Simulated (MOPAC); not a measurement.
# C2H5AlBN (SMILES B[C]1=C[NH][AlH]1): PM3

Aim: the vertical ionisation energy of C2H5AlBN at PM3, from 2 runs. 

The results are computed with MOPAC 23.2.5.

7 further runs of the same task are left out: 1 that didn't finish, 6 set aside as unsound or not needed.

## 1. Starting point

C2H5AlBN has 10 atoms, charge 0, and is taken as a singlet. As SMILES, `B[C]1=C[NH][AlH]1`. Geometry: optimised at PM3.

Bond lengths: B1–C2 1.445 Å, C2–C3 1.372 Å, C3–N4 1.430 Å, C2–Al5 1.967 Å, N4–Al5 1.805 Å, B1–H6 1.143 Å, B1–H7 1.139 Å, C3–H8 1.098 Å, N4–H9 0.981 Å, Al5–H10 1.522 Å. Some angles: B1–C2–C3 125.3°, B1–C2–Al5 146.8°, C3–C2–Al5 87.9°, C2–C3–N4 106.4°, C3–N4–Al5 92.8°, C2–Al5–N4 72.9°, C2–B1–H6 122.5°, C2–B1–H7 123.2°, C2–C3–H8 130.0°, N4–C3–H8 123.6°.

## 2. The harmonic vibrations at PM3

Input file mol.mop:

```
PM3 THERMO(298,398,100) FORCE AUX(PRECISION=9) THREADS=1
C2H5AlBN charge 0

B     -1.182175 +1     0.574029 +1    -1.394528 +1
C     -0.183084 +1     0.203043 +1    -0.418452 +1
C     -0.422474 +1    -0.507749 +1     0.730638 +1
N      0.838210 +1    -0.644645 +1     1.390581 +1
Al     1.712740 +1     0.267747 +1     0.101252 +1
H     -2.284695 +1     0.297070 +1    -1.279612 +1
H     -0.943125 +1     1.163531 +1    -2.339484 +1
H     -1.361792 +1    -0.917443 +1     1.124278 +1
H      0.908221 +1    -1.127075 +1     2.242351 +1
H      3.107278 +1     0.751211 +1    -0.271031 +1
```

Started as:

```sh
$ mopac mol.mop
```

mol.out:

```text
MOPAC v23.2.5
PM3 CALCULATION RESULTS

 *  PM3        - The PM3 Hamiltonian to be used
 *  FORCE      - FORCE CALCULATION SPECIFIED
 *  THREADS=1  - MULTI-THREADING NOT USED
 *  AUX        - OUTPUT AUXILIARY INFORMATION
 *  THERMO     - THERMODYNAMIC QUANTITIES TO BE CALCULATED
PM3 THERMO(298,398,100) FORCE AUX(PRECISION=9) THREADS=1
 C2H5AlBN charge 0

   ATOM   CHEMICAL          X               Y               Z
  NUMBER   SYMBOL      (ANGSTROMS)     (ANGSTROMS)     (ANGSTROMS)

     1       B         -1.18217500  *   0.57402900  *  -1.39452800  *
     2       C         -0.18308400  *   0.20304300  *  -0.41845200  *
     3       C         -0.42247400  *  -0.50774900  *   0.73063800  *
[... 6 lines of this table left out ...]
    10       H          3.10727800  *   0.75121100  *  -0.27103100  *

          CARTESIAN COORDINATES

    NO.       ATOM           X           Y           Z

     1         B         -1.1822      0.5740     -1.3945
     2         C         -0.1831      0.2030     -0.4185
     3         C         -0.4225     -0.5077      0.7306
[... 6 lines of this table left out ...]
    10         H          3.1073      0.7512     -0.2710

           Empirical Formula: C2 H5 N B Al  =    10 atoms

      MOLECULAR POINT GROUP   :   Cs

      RHF CALCULATION, NO. OF DOUBLY OCCUPIED LEVELS = 12

          HEAT OF FORMATION =      88.684999 KCALS/MOLE

          CARTESIAN COORDINATE DERIVATIVES

   NUMBER  ATOM         X            Y            Z

     1       B     -0.012352     0.006128    -0.009115
     2       C      0.041317     0.010880    -0.026734
     3       C     -0.039124     0.004409     0.028890
[... 6 lines of this table left out ...]
    10       H     -0.002366    -0.006402    -0.000617

 DIPOLE           X         Y         Z       TOTAL
 POINT-CHG.     4.013    -0.011     0.004     4.013
 HYBRID         0.192     1.561     0.005     1.573
 SUM            4.206     1.550     0.009     4.482

          GRADIENT NORM =   0.10263

          MOLECULAR WEIGHT =   80.86

          ROTATIONAL CONSTANTS IN CM(-1)

          A =    0.26389850   B =    0.12738772   C =    0.08591521

           PRINCIPAL MOMENTS OF INERTIA IN UNITS OF 10**(-40)*GRAM-CM**2

          A =      106.0739   B =      219.7445   C =      325.8184

          ORIENTATION OF MOLECULE IN FORCE CALCULATION

    NO.       ATOM         X         Y         Z

     1          B      -2.3092    0.0672   -0.0005
     2          C      -0.8640    0.0672   -0.0005
     3          C      -0.0710    1.1870   -0.0005
[... 6 lines of this table left out ...]
    10          H       1.3695   -2.4148    0.0026

    FIRST DERIVATIVES WILL BE USED IN THE CALCULATION OF SECOND DERIVATIVES

          ESTIMATED TIME TO COMPLETE CALCULATION =        0.00 SECONDS

    FOR POINT-GROUP Cs   THERE ARE   2 UNIQUE SYMMETRY FUNCTIONS.

 STEP:   1 TIME =     0.00 SECS, INTEGRAL =      0.00 TIME LEFT: 172800.00
 STEP:   2 TIME =     0.00 SECS, INTEGRAL =      0.00 TIME LEFT: 172800.00
 STEP:   3 TIME =     0.00 SECS, INTEGRAL =      0.00 TIME LEFT: 172800.00
 STEP:   4 TIME =     0.00 SECS, INTEGRAL =      0.00 TIME LEFT: 172800.00
 STEP:   5 TIME =     0.00 SECS, INTEGRAL =      0.01 TIME LEFT: 172799.99
 STEP:   6 TIME =     0.00 SECS, INTEGRAL =      0.01 TIME LEFT: 172799.99
 STEP:   7 TIME =     0.00 SECS, INTEGRAL =      0.01 TIME LEFT: 172799.99
 STEP:   8 TIME =     0.00 SECS, INTEGRAL =      0.02 TIME LEFT: 172799.98
 STEP:   9 TIME =     0.00 SECS, INTEGRAL =      0.02 TIME LEFT: 172799.98
 STEP:  10 TIME =     0.00 SECS, INTEGRAL =      0.02 TIME LEFT: 172799.98
 STEP:  11 TIME =     0.00 SECS, INTEGRAL =      0.02 TIME LEFT: 172799.98
 STEP:  12 TIME =     0.00 SECS, INTEGRAL =      0.02 TIME LEFT: 172799.98
 STEP:  13 TIME =     0.00 SECS, INTEGRAL =      0.02 TIME LEFT: 172799.98
 STEP:  14 TIME =     0.00 SECS, INTEGRAL =      0.03 TIME LEFT: 172799.97
 STEP:  15 TIME =     0.00 SECS, INTEGRAL =      0.03 TIME LEFT: 172799.97
 STEP:  16 TIME =     0.00 SECS, INTEGRAL =      0.03 TIME LEFT: 172799.97
 STEP:  17 TIME =     0.00 SECS, INTEGRAL =      0.03 TIME LEFT: 172799.97
 STEP:  18 TIME =     0.00 SECS, INTEGRAL =      0.03 TIME LEFT: 172799.97
 STEP:  19 TIME =     0.00 SECS, INTEGRAL =      0.03 TIME LEFT: 172799.97
 STEP:  20 TIME =     0.00 SECS, INTEGRAL =      0.03 TIME LEFT: 172799.97
 STEP:  21 TIME =     0.00 SECS, INTEGRAL =      0.04 TIME LEFT: 172799.96
 STEP:  22 TIME =     0.00 SECS, INTEGRAL =      0.04 TIME LEFT: 172799.96
 STEP:  23 TIME =     0.00 SECS, INTEGRAL =      0.04 TIME LEFT: 172799.96
 STEP:  24 TIME =     0.00 SECS, INTEGRAL =      0.04 TIME LEFT: 172799.96
 STEP:  25 TIME =     0.00 SECS, INTEGRAL =      0.04 TIME LEFT: 172799.96
 STEP:  26 TIME =     0.00 SECS, INTEGRAL =      0.04 TIME LEFT: 172799.96
 STEP:  27 TIME =     0.00 SECS, INTEGRAL =      0.05 TIME LEFT: 172799.95
 STEP:  28 TIME =     0.00 SECS, INTEGRAL =      0.05 TIME LEFT: 172799.95
 STEP:  29 TIME =     0.00 SECS, INTEGRAL =      0.05 TIME LEFT: 172799.95
 STEP:  30 TIME =     0.00 SECS, INTEGRAL =      0.05 TIME LEFT: 172799.95

(To convert to Hartree/Bohr^2, multiply by (10^(-21) x N x a0^2)/(4.184 x 627.51) =  0.0642)

           FORCE MATRIX IN MILLIDYNES/ANGSTROM

                  B  1       C  2       C  3       N  4      Al  5       H  6
 ------------------------------------------------------------------------------
     B    1   9.782098
     C    2   4.677017  12.967043
     C    3   1.272003   7.813790  15.814966
     N    4   0.671248   2.419775   4.614715  13.578885
[... 5 lines of this table left out ...]
     H   10   0.013597   0.119205   0.053619   0.147828   2.029842   0.002623

[... 7 lines left out ...]
          HEAT OF FORMATION =      88.684999 KCALS/MOLE
[... 35 lines left out ...]
           MASS-WEIGHTED COORDINATE ANALYSIS (NORMAL COORDINATES)
[... 35 lines left out ...]
 TRANSITION DIPOLE   0.8236         C  3 -- Al 5         +17.1% (142.6%)      0.0%
[... 7 lines left out ...]
 TRANSITION DIPOLE   0.1680         B  1 -- H  7         +14.1% (227.0%)     70.3%
[... 7 lines left out ...]
 TRANSITION DIPOLE   0.2289         B  1 -- H  6         +42.4% (165.1%)      0.0%
[... 7 lines left out ...]
 TRANSITION DIPOLE   1.0323         C  2 -- C  3         +20.2% (101.4%)      0.0%
[... 7 lines left out ...]
 TRANSITION DIPOLE   0.5495         C  2 -- N  4         +15.4% (145.0%)      1.6%
[... 7 lines left out ...]
 TRANSITION DIPOLE   0.8824         N  4 -- H  9         +31.3% ( 65.4%)      0.0%
[... 7 lines left out ...]
 TRANSITION DIPOLE   0.7443         C  2 -- C  3         +16.8% ( 48.2%)      0.0%
[... 7 lines left out ...]
 TRANSITION DIPOLE   0.3491         C  3 -- N  4          +9.0% ( 40.3%)     11.9%
[... 7 lines left out ...]
 TRANSITION DIPOLE   1.1840         C  2 -- N  4         +14.8% (117.5%)     96.0%
[... 7 lines left out ...]
 TRANSITION DIPOLE   1.8210         C  3 -- N  4         +20.9% ( 97.5%)     17.7%
[... 7 lines left out ...]
 TRANSITION DIPOLE   0.1925         B  1 -- H  6         +28.9% ( 80.3%)      8.3%
[... 7 lines left out ...]
 TRANSITION DIPOLE   0.1155         C  2 -- C  3          +9.1% ( 33.6%)      0.0%
[... 5 lines left out ...]
 VIBRATION         13    7A"          ATOM PAIR      ENERGY CONTRIBUTION    RADIAL
 FREQUENCY          1019.70         B  1 -- H  6         +36.2% ( 58.6%)      0.0%
 TRANSITION DIPOLE   0.5799         B  1 -- H  7         +35.9% ( 58.4%)      0.0%
 TRAVEL (Ang.)       0.2695         B  1 -- C  2         +11.4% ( 32.9%)      0.0%
 REDUCED MASS        0.9105         C  3 -- H  8          +9.4% ( 29.9%)      0.0%
 EFFECTIVE MASS      3.3357
 FORCE CONSTANT      0.5578

 VIBRATION         14    7A'          ATOM PAIR      ENERGY CONTRIBUTION    RADIAL
 FREQUENCY          1041.58         C  3 -- H  8         +23.2% ( 73.9%)     15.8%
 TRANSITION DIPOLE   1.5549         C  3 -- N  4         +22.7% ( 73.1%)    100.0%
 TRAVEL (Ang.)       0.2570         N  4 -- Al 5         +10.2% ( 49.0%)     35.3%
 REDUCED MASS        0.9799         C  2 -- N  4          +9.2% ( 46.4%)     83.7%
 EFFECTIVE MASS      7.4478
 FORCE CONSTANT      0.6263

 VIBRATION         15    8A'          ATOM PAIR      ENERGY CONTRIBUTION    RADIAL
 FREQUENCY          1085.26         B  1 -- H  6         +41.2% ( 61.8%)      0.1%
 TRANSITION DIPOLE   0.3906         B  1 -- H  7         +32.6% ( 55.0%)      1.1%
 TRAVEL (Ang.)       0.3857         C  2 -- C  3          +5.3% ( 22.1%)     31.8%
 REDUCED MASS        0.4177         C  2 -- N  4          +4.1% ( 19.5%)     34.6%
 EFFECTIVE MASS      1.7711
 FORCE CONSTANT      0.2899

 VIBRATION         16    9A'          ATOM PAIR      ENERGY CONTRIBUTION    RADIAL
 FREQUENCY          1162.44         N  4 -- H  9         +42.8% ( 80.6%)      0.9%
 TRANSITION DIPOLE   0.4273         B  1 -- C  2         +10.5% ( 39.9%)     46.7%
 TRAVEL (Ang.)       0.2887         C  2 -- C  3          +7.4% ( 33.5%)     54.7%
 REDUCED MASS        0.6962         C  2 -- N  4          +7.1% ( 33.0%)      0.4%
 EFFECTIVE MASS      4.2948
 FORCE CONSTANT      0.5542

 VIBRATION         17   10A'          ATOM PAIR      ENERGY CONTRIBUTION    RADIAL
 FREQUENCY          1204.54         C  3 -- N  4         +19.9% ( 67.3%)     98.8%
 TRANSITION DIPOLE   2.5714         C  3 -- H  8         +19.2% ( 66.1%)      8.6%
 TRAVEL (Ang.)       0.1926         C  2 -- C  3         +14.7% ( 57.9%)      0.9%
 REDUCED MASS        1.5084         C  3 -- Al 5         +10.8% ( 49.6%)     77.5%
 EFFECTIVE MASS      8.1394
 FORCE CONSTANT      1.2895

 VIBRATION         18   11A'          ATOM PAIR      ENERGY CONTRIBUTION    RADIAL
 FREQUENCY          1308.08         B  1 -- C  2         +20.0% ( 72.0%)     96.9%
 TRANSITION DIPOLE   0.4982         C  3 -- N  4         +14.2% ( 60.7%)     55.1%
 TRAVEL (Ang.)       0.1467         C  2 -- N  4         +11.5% ( 54.5%)     90.9%
 REDUCED MASS        2.3954         C  2 -- C  3         +10.7% ( 52.6%)     70.9%
 EFFECTIVE MASS     11.1230         C  3 -- H  8         +10.2% ( 51.3%)      0.3%
 FORCE CONSTANT      2.4150

 VIBRATION         19   12A'          ATOM PAIR      ENERGY CONTRIBUTION    RADIAL
 FREQUENCY          1642.31         C  2 -- C  3         +33.3% ( 95.8%)     99.8%
 TRANSITION DIPOLE   4.9332         B  1 -- C  2         +13.5% ( 61.1%)     63.5%
 TRAVEL (Ang.)       0.0905         C  2 -- N  4         +13.1% ( 60.0%)     96.1%
 REDUCED MASS        5.0181         C  2 -- Al 5         +12.0% ( 57.5%)      7.9%
 EFFECTIVE MASS     11.8350
 FORCE CONSTANT      7.9744

 VIBRATION         20   13A'          ATOM PAIR      ENERGY CONTRIBUTION    RADIAL
 FREQUENCY          1930.00         Al 5 -- H 10         +98.7% ( 99.9%)    100.0%
 TRANSITION DIPOLE   0.0983         C  3 -- Al 5          +0.4% (  6.6%)     99.7%
 TRAVEL (Ang.)       0.1898         N  4 -- Al 5          +0.4% (  6.5%)     70.7%
 REDUCED MASS        0.9703         C  2 -- Al 5          +0.4% (  6.3%)     64.2%
 EFFECTIVE MASS      1.4062
 FORCE CONSTANT      2.1294

 VIBRATION         21   14A'          ATOM PAIR      ENERGY CONTRIBUTION    RADIAL
 FREQUENCY          2639.00         B  1 -- H  6         +96.6% ( 98.9%)     99.6%
 TRANSITION DIPOLE   0.1707         B  1 -- H  7          +2.3% ( 15.4%)      9.1%
 TRAVEL (Ang.)       0.1696         B  1 -- C  2          +1.0% ( 10.1%)     50.9%
 REDUCED MASS        0.8885
 EFFECTIVE MASS      1.3847
 FORCE CONSTANT      3.6457

 VIBRATION         22   15A'          ATOM PAIR      ENERGY CONTRIBUTION    RADIAL
 FREQUENCY          2672.32         B  1 -- H  7         +95.8% ( 99.3%)    100.0%
 TRANSITION DIPOLE   0.0519         B  1 -- H  6          +3.0% ( 17.6%)     52.4%
 TRAVEL (Ang.)       0.1676         B  1 -- C  2          +1.2% ( 11.0%)     27.1%
 REDUCED MASS        0.8978
 EFFECTIVE MASS      1.4647
 FORCE CONSTANT      3.7776

 VIBRATION         23   16A'          ATOM PAIR      ENERGY CONTRIBUTION    RADIAL
 FREQUENCY          3041.67         C  3 -- H  8         +94.6% ( 99.9%)    100.0%
 TRANSITION DIPOLE   0.3072         C  2 -- C  3          +1.9% ( 14.0%)     54.1%
 TRAVEL (Ang.)       0.1544         C  3 -- N  4          +1.7% ( 13.5%)     27.1%
 REDUCED MASS        0.9300         C  3 -- Al 5          +1.7% ( 13.5%)     97.3%
 EFFECTIVE MASS      1.5749
 FORCE CONSTANT      5.0692

 VIBRATION         24   17A'          ATOM PAIR      ENERGY CONTRIBUTION    RADIAL
 FREQUENCY          3553.79         N  4 -- H  9         +97.5% (100.0%)    100.0%
 TRANSITION DIPOLE   0.2018         C  3 -- N  4          +0.8% (  9.2%)     27.6%
 TRAVEL (Ang.)       0.1421         C  2 -- N  4          +0.8% (  9.2%)     84.5%
 REDUCED MASS        0.9400         N  4 -- Al 5          +0.8% (  9.2%)     70.8%
 EFFECTIVE MASS      1.4546
 FORCE CONSTANT      6.9949

      SYMMETRY NUMBER FOR POINT-GROUP Cs  =  1

          SYSTEM IS A GROUND STATE

 C2H5AlBN charge 0

          MOLECULE IS NOT LINEAR

          THERE ARE 24 GENUINE VIBRATIONS IN THIS SYSTEM
          THIS THERMODYNAMICS CALCULATION IS LIMITED TO
          MOLECULES WHICH HAVE NO INTERNAL ROTATIONS

                    CALCULATED THERMODYNAMIC PROPERTIES
                                          *
   TEMP. (K)   PARTITION FUNCTION   H.O.F.    ENTHALPY  HEAT CAPACITY ENTROPY
                                   KCAL/MOL   CAL/MOLE    CAL/K/MOL  CAL/K/MOL

 298.00  VIB.     0.1046D+02                  2314.8566    17.0502    12.4333
         ROT.     0.9831D+05                   888.2803     2.9808    25.8254
         INT.     0.1028D+07                  3203.1370    20.0310    38.2587
[... 13 lines of this table left out ...]
         TOT.                       91.436    7434.8810    29.8595    85.2683

   *: NOTE: HEATS OF FORMATION ARE RELATIVE TO THE
            ELEMENTS IN THEIR STANDARD STATE AT 298K
              (=  Standard Enthalpy of Formation).

            Hvib:  Zero-point energy is not included.
                   frequencies of less than zero cm-1 are not included.
            Hrot = (3/2)RT
            Htra = (3/2)RT + pV = (5/2)RT

            Heat capacity is Cp, not Cv

           FORCE CONSTANT IN CARTESIAN COORDINATES (Millidynes/A)

    ATOM   CHEMICAL       X               Y               Z
   NUMBER   SYMBOL  FORCE CONSTANT  FORCE CONSTANT  FORCE CONSTANT

      1       B        7.608820        5.825830        1.895140
      2       C        9.959238        6.905237        1.145742
      3       C        7.478699       13.733343        2.105129
[... 6 lines of this table left out ...]
     10       H        0.440639        1.838556        0.089785

 *                    *
 * JOB ENDED NORMALLY *
 *                    *

 TOTAL JOB TIME:             0.06 SECONDS

 == MOPAC DONE ==
```

Run time: 0.08 s. Hardware: 1 thread of Intel Xeon 6975P-C (Granite Rapids), shared host.

[end of part 1 of 2]
